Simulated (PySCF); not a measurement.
# C5H4N2 (triplet): open-shell or spin-flip excitations

What do calculations give for the open-shell or spin-flip excitations of C5H4N2 (triplet) (`C#Cc1cc[nH]n1`)?

Computed with PySCF 2.14.0 and routines of our own; the level stands in each step. Atoms count from 0.

## 1. The system as given

11 atoms, charge 0, multiplicity 3; geometry from: GFN2-xTB.

## 2. Open-shell or spin-flip excitations: unrestricted TDA M06-2X/def2-SVPD

The job: settings as JSON, then the geometry in Å.

```
{"job": {"kind": "uabs", "xc": "M06-2X", "basis": "def2-SVPD", "nstates": 10, "tda": true}, "charge": 0, "multiplicity": 3}
C      3.023359     0.095359    -0.010795
C      1.785507     0.121726    -0.036221
C      0.444546     0.139934    -0.064480
C     -0.473552    -0.970659    -0.224535
C     -1.712506    -0.451511    -0.179450
N     -1.595088     0.930872    -0.000460
N     -0.334239     1.365139     0.073997
H      4.070986     0.074336    -0.006397
H     -0.178622    -1.991671    -0.348699
H     -2.679606    -0.907338    -0.255494
H     -2.345361     1.596484     0.066491
```

With the program's defaults for keys left out, this is: unrestricted TDA M06-2X/def2-SVPD, vertical, gas phase, core orbitals frozen in the response.

Run with:

```sh
$ OMP_NUM_THREADS=1 python excited_run.py task.json out
```

This one command runs all jobs of the session in turn.

Output:

```text
coarse grid: 46032 points
cycle   1  E = -301.8010403698  dE =  1.622e+00  |g| = 3.292e-01  |ddm| = 8.961e+00
cycle   2  E = -301.7783233133  dE =  2.272e-02  |g| = 4.355e-01  |ddm| = 1.820e+00
cycle   3  E = -301.8694982912  dE = -9.117e-02  |g| = 4.673e-02  |ddm| = 1.032e+00
cycle   4  E = -301.8715400679  dE = -2.042e-03  |g| = 2.562e-02  |ddm| = 2.168e-01
cycle   5  E = -301.8721816393  dE = -6.416e-04  |g| = 1.284e-02  |ddm| = 1.067e-01
cycle   6  E = -301.8724424618  dE = -2.608e-04  |g| = 5.600e-03  |ddm| = 5.854e-02
cycle   7  E = -301.8725497145  dE = -1.073e-04  |g| = 4.122e-03  |ddm| = 3.808e-02
cycle   8  E = -301.8725997818  dE = -5.007e-05  |g| = 1.911e-03  |ddm| = 2.684e-02
cycle   9  E = -301.8726216337  dE = -2.185e-05  |g| = 1.479e-03  |ddm| = 1.313e-02
cycle  10  E = -301.8726350806  dE = -1.345e-05  |g| = 8.981e-04  |ddm| = 1.347e-02
cycle  11  E = -301.8726424116  dE = -7.331e-06  |g| = 5.474e-04  |ddm| = 1.257e-02
final grid: 99512 points
cycle  12  E = -301.8722852929  dE = -3.831e-06  |g| = 8.245e-04  |ddm| = 5.668e-02
cycle  13  E = -301.8722860537  dE = -7.608e-07  |g| = 9.549e-04  |ddm| = 6.742e-03
cycle  14  E = -301.8722867191  dE = -6.653e-07  |g| = 3.124e-04  |ddm| = 2.967e-03
cycle  15  E = -301.8722872931  dE = -5.740e-07  |g| = 3.046e-04  |ddm| = 2.551e-03
cycle  16  E = -301.8722877861  dE = -4.931e-07  |g| = 1.532e-04  |ddm| = 3.006e-03
cycle  17  E = -301.8722880556  dE = -2.695e-07  |g| = 1.186e-04  |ddm| = 3.024e-03
cycle  18  E = -301.8722881193  dE = -6.361e-08  |g| = 3.935e-05  |ddm| = 1.610e-03
cycle  19  E = -301.8722881254  dE = -6.118e-09  |g| = 2.474e-05  |ddm| = 3.270e-04
cycle  20  E = -301.8722881279  dE = -2.566e-09  |g| = 1.210e-05  |ddm| = 2.071e-04
cycle  21  E = -301.8722881285  dE = -5.767e-10  |g| = 6.107e-06  |ddm| = 9.611e-05
converged SCF energy = -301.8722881285

Static polarisability (au): isotropic 82.283, principal 42.902 59.966 143.980

<S^2> of the reference = 2.0203 (exact 2.0000)

Excitations
state   eV       nm        f      <S^2>   main configurations
  1   1.7451    710.5   0.00071   2.066   H-1b->Lb 0.62, Hb->Lb 0.24
  2   1.7492    708.8   0.00111   2.117   Hb->Lb 0.55, H-1b->Lb 0.27, Ha->L+1a 0.12
  3   2.1480    577.2   0.00012   2.030   Ha->L+2a 0.81, H-2b->Lb 0.13
  4   2.4116    514.1   0.00044   2.027   H-2b->Lb 0.74, Ha->L+2a 0.12
  5   2.5390    488.3   0.02648   2.062   Ha->L+1a 0.62, H-3b->Lb 0.21, Hb->Lb 0.14
  6   3.1680    391.4   0.00027   2.079   Ha->La 0.91
  7   3.3694    368.0   0.11474   2.094   H-3b->Lb 0.60, Ha->L+8a 0.14, Ha->L+1a 0.13
  8   3.5997    344.4   0.00208   2.064   Ha->L+3a 0.85
  9   4.1766    296.9   0.00014   2.073   Ha->L+4a 0.78, Ha->L+5a 0.09
 10   4.5899    270.1   0.00247   2.063   Ha->L+5a 0.42, Ha->L+6a 0.36, Ha->L+7a 0.10
```

Wall time 86 s (1 thread of Arm Neoverse V1, shared host); peak memory 0.7 GiB.

From this job:

```tsv
quantity	value
⟨S²⟩	2.020
```

Löwdin spin populations:

```tsv
atom	value (e)
C0	0.49
C1	0.09
C2	0.33
C3	0.01
C4	0.12
N5	0.29
N6	0.61
H7	0.04
H8	0.00
H9	0.01
H10	0.00
```

With diffuse functions Löwdin's scheme smears the spin, so small populations can have the wrong sign.

Orbitals, density, ELF and potential are computed afterwards from the orbital file.

ELF in a plane through or near 11 of the atoms.

Ten even steps from ' ' (0.00) to '@' (1.00):
```
                                                        
                                                        
                                                        
                        ..==**==                        
                        ==##%%**      ::                
              ..::..    ++%%@@%%  ::%%@@##              
            ..==++==..  --%%==**--##@@@@%%              
        ::--==**####++....##++--++--@@@@++              
      --@@@@@@==##%%==##==**##======**::                
      ++@@@@@@++::--@@##..##==  ##@@**..                
      ==@@@@@@--++##..##----##==--..==##**::            
      ..##%%##**##%%**====%%--==**++**@@@@%%..          
          ....==**++--  ..**::::##++@@@@@@%%            
              ::==::    ==@@@@%%::..**@@@@++            
                        %%@@@@@@..    ==++              
                        ##@@@@%%                        
                        ::##%%==                        
                                                        
                                                        
                                                        
```
The map spans 13.3 Å across and 9.2 Å up, centred on the molecule. Atoms in the plane (x, y in Å): C0 (-3.0, 0.2), C1 (-1.8, 0.2), C2 (-0.4, 0.2), C3 (0.5, -1.0), C4 (1.7, -0.5), N5 (1.6, 0.9), N6 (0.4, 1.4), H7 (-4.1, 0.2), H8 (0.1, -2.0), H9 (2.7, -1.0), H10 (2.4, 1.6).

log10 of the density (e/Å³) in the same plane.

Values, 10 rows by 14 columns:
```
-4.0 -4.0 -4.0 -4.0 -4.0 -4.0 -4.0 -4.0 -4.0 -4.0 -4.0 -4.0 -4.0 -4.0
-4.0 -4.0 -4.0 -4.0 -4.0 -4.0 -3.1 -2.7 -3.1 -3.7 -4.0 -4.0 -4.0 -4.0
-4.0 -4.0 -4.0 -3.4 -3.0 -2.9 -1.8 -1.1 -1.7 -1.9 -2.6 -4.0 -4.0 -4.0
-4.0 -3.9 -2.5 -1.8 -1.4 -1.5 -0.8  0.7 -0.2  0.1 -1.3 -3.3 -4.0 -4.0
-4.0 -3.1 -1.1 -0.1  0.1  0.1  0.0  0.2  0.5  0.1 -1.6 -3.3 -4.0 -4.0
-4.0 -3.0 -0.9  0.0  0.2  0.3  0.2  0.1  0.2  0.1 -1.1 -2.8 -4.0 -4.0
-4.0 -3.8 -2.3 -1.6 -1.2 -1.2 -0.9  0.5 -0.1 -0.1 -0.7 -2.7 -4.0 -4.0
-4.0 -4.0 -3.6 -2.9 -2.5 -2.4 -1.1  0.2 -1.2 -1.7 -2.0 -3.4 -4.0 -4.0
-4.0 -4.0 -4.0 -4.0 -4.0 -3.7 -2.4 -1.8 -2.5 -3.3 -3.9 -4.0 -4.0 -4.0
-4.0 -4.0 -4.0 -4.0 -4.0 -4.0 -4.0 -3.8 -4.0 -4.0 -4.0 -4.0 -4.0 -4.0
```
The map spans 13.3 Å across and 9.2 Å up, centred on the molecule. Atoms in the plane (x, y in Å): C0 (-3.0, 0.2), C1 (-1.8, 0.2), C2 (-0.4, 0.2), C3 (0.5, -1.0), C4 (1.7, -0.5), N5 (1.6, 0.9), N6 (0.4, 1.4), H7 (-4.1, 0.2), H8 (0.1, -2.0), H9 (2.7, -1.0), H10 (2.4, 1.6).

On the surface of density 0.002 e/bohr³ the electrostatic potential runs from -1.87 V near N6 to 2.23 V near H10.

The spin density lies nearest to N6 29 %; C0 25 %; C2 18 %; N5 11 %.

## 3. Open-shell or spin-flip excitations: unrestricted TDDFT M06-2X/def2-SVPD

Settings changed since step 2:

```diff
@@ -1,2 +1,2 @@
-{"job": {"kind": "uabs", "xc": "M06-2X", "basis": "def2-SVPD", "nstates": 10, "tda": true}, "charge": 0, "multiplicity": 3}
+{"job": {"kind": "uabs", "xc": "M06-2X", "basis": "def2-SVPD", "nstates": 2, "tda": false, "grid": 3}, "charge": 0, "multiplicity": 3}
 C      3.023359     0.095359    -0.010795
```

Level: unrestricted TDDFT M06-2X/def2-SVPD, vertical, gas phase, core orbitals frozen in the response.

Output:

```text
coarse grid: 46032 points
cycle   1  E = -301.8010403698  dE =  1.622e+00  |g| = 3.292e-01  |ddm| = 8.961e+00
cycle   2  E = -301.7783233133  dE =  2.272e-02  |g| = 4.355e-01  |ddm| = 1.820e+00
cycle   3  E = -301.8694982912  dE = -9.117e-02  |g| = 4.673e-02  |ddm| = 1.032e+00
cycle   4  E = -301.8715400679  dE = -2.042e-03  |g| = 2.562e-02  |ddm| = 2.168e-01
cycle   5  E = -301.8721816393  dE = -6.416e-04  |g| = 1.284e-02  |ddm| = 1.067e-01
cycle   6  E = -301.8724424618  dE = -2.608e-04  |g| = 5.600e-03  |ddm| = 5.854e-02
cycle   7  E = -301.8725497145  dE = -1.073e-04  |g| = 4.122e-03  |ddm| = 3.808e-02
cycle   8  E = -301.8725997818  dE = -5.007e-05  |g| = 1.911e-03  |ddm| = 2.684e-02
cycle   9  E = -301.8726216337  dE = -2.185e-05  |g| = 1.479e-03  |ddm| = 1.313e-02
cycle  10  E = -301.8726350806  dE = -1.345e-05  |g| = 8.981e-04  |ddm| = 1.347e-02
cycle  11  E = -301.8726424116  dE = -7.331e-06  |g| = 5.474e-04  |ddm| = 1.257e-02
final grid: 137632 points
cycle  12  E = -301.8722833524  dE = -3.767e-06  |g| = 8.086e-04  |ddm| = 5.424e-02
cycle  13  E = -301.8722841157  dE = -7.633e-07  |g| = 9.305e-04  |ddm| = 6.641e-03
cycle  14  E = -301.8722847578  dE = -6.421e-07  |g| = 3.109e-04  |ddm| = 2.893e-03
cycle  15  E = -301.8722853350  dE = -5.772e-07  |g| = 3.028e-04  |ddm| = 2.573e-03
cycle  16  E = -301.8722858187  dE = -4.837e-07  |g| = 1.519e-04  |ddm| = 2.970e-03
cycle  17  E = -301.8722860844  dE = -2.657e-07  |g| = 1.182e-04  |ddm| = 3.002e-03
cycle  18  E = -301.8722861473  dE = -6.288e-08  |g| = 3.861e-05  |ddm| = 1.608e-03
cycle  19  E = -301.8722861531  dE = -5.817e-09  |g| = 2.437e-05  |ddm| = 3.185e-04
cycle  20  E = -301.8722861555  dE = -2.444e-09  |g| = 1.183e-05  |ddm| = 2.019e-04
cycle  21  E = -301.8722861561  dE = -5.405e-10  |g| = 6.037e-06  |ddm| = 9.194e-05
converged SCF energy = -301.8722861561

Static polarisability (au): isotropic 82.283, principal 42.902 59.967 143.980

<S^2> of the reference = 2.0203 (exact 2.0000)

Excitations
state   eV       nm        f      <S^2>   main configurations
  1   1.5750    787.2   0.00145   2.169   Hb->Lb 0.79, Ha->L+1a 0.18
  2   1.6734    740.9   0.00022   2.027   H-1b->Lb 0.89
```

Wall time 89 s (1 thread of Arm Neoverse V1, shared host); peak memory 0.72 GiB.

From this job:

```tsv
quantity	value
⟨S²⟩	2.020
```

## 4. Open-shell or spin-flip excitations: unrestricted TDDFT PW91/def2-TZVP

Settings changed since step 3:

```diff
@@ -1,2 +1,2 @@
-{"job": {"kind": "uabs", "xc": "M06-2X", "basis": "def2-SVPD", "nstates": 2, "tda": false, "grid": 3}, "charge": 0, "multiplicity": 3}
+{"job": {"kind": "uabs", "xc": "PW91", "basis": "def2-TZVP", "nstates": 2, "tda": false, "scf": {"guess": "sap", "conv": 1e-06, "fallback": true}}, "charge": 0, "multiplicity": 3}
 C      3.023359     0.095359    -0.010795
```

Level: unrestricted TDDFT PW91/def2-TZVP, vertical, gas phase, core orbitals frozen in the response.

Output:

```text
final grid: 99512 points
cycle   1  E = -281.0164458530  dE =  1.923e+01  |g| = 5.045e+00  |ddm| = 1.925e+03
cycle   2  E = -245.1691212462  dE =  3.585e+01  |g| = 8.879e+00  |ddm| = 1.924e+03
cycle   3  E = -291.3337448124  dE = -4.616e+01  |g| = 3.772e+00  |ddm| = 2.263e+01
cycle   4  E = -293.0256391966  dE = -1.692e+00  |g| = 3.754e+00  |ddm| = 1.650e+01
cycle   5  E = -301.6274107608  dE = -8.602e+00  |g| = 1.050e+00  |ddm| = 1.614e+01
cycle   6  E = -300.4127096618  dE =  1.215e+00  |g| = 1.708e+00  |ddm| = 5.493e+00
cycle   7  E = -301.9323166082  dE = -1.520e+00  |g| = 6.555e-01  |ddm| = 5.526e+00
cycle   8  E = -302.1514961386  dE = -2.192e-01  |g| = 3.437e-01  |ddm| = 1.166e+00
cycle   9  E = -302.2000082725  dE = -4.851e-02  |g| = 2.203e-01  |ddm| = 5.769e-01
cycle  10  E = -302.2257049450  dE = -2.570e-02  |g| = 6.861e-02  |ddm| = 2.148e-01
cycle  11  E = -302.2279417276  dE = -2.237e-03  |g| = 3.002e-02  |ddm| = 7.599e-02
cycle  12  E = -302.2281560071  dE = -2.143e-04  |g| = 2.008e-02  |ddm| = 4.195e-02
cycle  13  E = -302.2284063485  dE = -2.503e-04  |g| = 5.802e-03  |ddm| = 2.045e-02
cycle  14  E = -302.2284256426  dE = -1.929e-05  |g| = 2.875e-03  |ddm| = 8.439e-03
cycle  15  E = -302.2284299233  dE = -4.281e-06  |g| = 1.419e-03  |ddm| = 3.209e-03
cycle  16  E = -302.2284311969  dE = -1.274e-06  |g| = 8.674e-04  |ddm| = 3.041e-03
cycle  17  E = -302.2284318248  dE = -6.279e-07  |g| = 2.121e-04  |ddm| = 1.730e-03
converged SCF energy = -302.2284318248

Static polarisability (au): isotropic 81.329, principal 39.877 60.283 143.826

<S^2> of the reference = 2.0077 (exact 2.0000)

Excitations
state   eV       nm        f      <S^2>   main configurations
  1   1.3083    947.7   0.00022   2.056   Hb->Lb 0.79, Ha->La 0.20
  2   1.4903    831.9   0.00009   2.012   H-1b->Lb 0.74, Ha->L+1a 0.24
```

Wall time 68 s (1 thread of Arm Neoverse V1, shared host); peak memory 0.53 GiB.

Key values:

```tsv
quantity	value
⟨S²⟩	2.008
```

## 5. Open-shell or spin-flip excitations: unrestricted TDDFT M06-2X/6-31G*

The job: settings as JSON, then the geometry in Å.

```
{"job": {"kind": "uabs", "xc": "M06-2X", "basis": "6-31G*", "nstates": 10, "tda": false, "scf": {"diis": false, "max_cycle": 66}}, "charge": 0, "multiplicity": 3}
C      3.023359     0.095359    -0.010795
C      2.404433     0.108542    -0.023508
C      0.444546     0.139934    -0.064480
C     -0.473552    -0.970659    -0.224535
C     -1.712506    -0.451511    -0.179450
N     -1.595088     0.930872    -0.000460
N     -0.334239     1.365139     0.073997
H      4.070986     0.074336    -0.006397
H     -0.178622    -1.991671    -0.348699
H     -2.679606    -0.907338    -0.255494
H     -2.345361     1.596484     0.066491
```

Method: unrestricted TDDFT M06-2X/6-31G*, vertical, gas phase, core orbitals frozen in the response.

Output:

```text
final grid: 99512 points
cycle   1  E = -298.8129784760  dE =  4.196e+00  |g| = 9.032e-01  |ddm| = 1.092e+02
cycle   2  E = -297.5751556196  dE =  1.238e+00  |g| = 1.614e+00  |ddm| = 8.264e+01
cycle   3  E = -279.9908702970  dE =  1.758e+01  |g| = 4.730e+00  |ddm| = 3.611e+02
cycle   4  E = -229.8995988494  dE =  5.009e+01  |g| = 7.928e+00  |ddm| = 2.649e+02
cycle   5  E = -111.0168097010  dE =  1.189e+02  |g| = 1.163e+01  |ddm| = 3.074e+03
cycle   6  E = -110.9952055570  dE =  2.160e-02  |g| = 9.248e+00  |ddm| = 3.197e+03
cycle   7  E = 8.6816743173  dE =  1.197e+02  |g| = 1.294e+01  |ddm| = 2.218e+03
cycle   8  E = -100.1961824804  dE = -1.089e+02  |g| = 9.892e+00  |ddm| = 2.201e+03
cycle   9  E = 9.0699096959  dE =  1.093e+02  |g| = 1.287e+01  |ddm| = 2.225e+03
cycle  10  E = -100.0954195250  dE = -1.092e+02  |g| = 9.902e+00  |ddm| = 2.225e+03
[... 46 cycles left out ...]
cycle  57  E = 9.0792611411  dE =  1.092e+02  |g| = 1.286e+01  |ddm| = 2.225e+03
cycle  58  E = -100.0936560020  dE = -1.092e+02  |g| = 9.902e+00  |ddm| = 2.225e+03
cycle  59  E = 9.0792611411  dE =  1.092e+02  |g| = 1.286e+01  |ddm| = 2.225e+03
cycle  60  E = -100.0936560020  dE = -1.092e+02  |g| = 9.902e+00  |ddm| = 2.225e+03
cycle  61  E = 9.0792611411  dE =  1.092e+02  |g| = 1.286e+01  |ddm| = 2.225e+03
cycle  62  E = -100.0936560020  dE = -1.092e+02  |g| = 9.902e+00  |ddm| = 2.225e+03
cycle  63  E = 9.0792611412  dE =  1.092e+02  |g| = 1.286e+01  |ddm| = 2.225e+03
cycle  64  E = -100.0936560020  dE = -1.092e+02  |g| = 9.902e+00  |ddm| = 2.225e+03
cycle  65  E = 9.0792611411  dE =  1.092e+02  |g| = 1.286e+01  |ddm| = 2.225e+03
cycle  66  E = -100.0936560020  dE = -1.092e+02  |g| = 9.902e+00  |ddm| = 2.225e+03
SCF not converged, last energy = -100.0936560020
```

Wall time 58 s (1 thread of Arm Neoverse V1, shared host); peak memory 0.54 GiB.

Diagnosis: The SCF swings between two densities 109.17 Eh apart: plain iteration without DIIS overshoots. Besides, a bond was squeezed in this input. The remedy is to turn DIIS on, and undo the other change. Numbers printed on the way are no properties of the molecule.

## 6. Summary of results

| quantity | value |
| --- | --- |
| lowest and brightest state of nearly pure spin, of 10 (step 2, unrestricted TDA M06-2X/def2-SVPD) | 1.75 eV; 3.37 eV, f = 0.115 |
| potential on the surface of density 0.002 e/bohr³, 1st and 99th percentile | -1.87 V and 2.23 V |
| lowest and brightest state of nearly pure spin, of 2 (step 3, unrestricted TDDFT M06-2X/def2-SVPD) | 1.57 eV; 1.57 eV, f = 0.001 |
| lowest and brightest state of nearly pure spin, of 2 (step 4, unrestricted TDDFT PW91/def2-TZVP) | 1.31 eV; 1.31 eV, f = 0.000 |
| runs | 1 failed, 0 ended on unsound input |

In words: The lowest state of nearly pure spin runs from 1.31 to 1.75 eV over the runs.
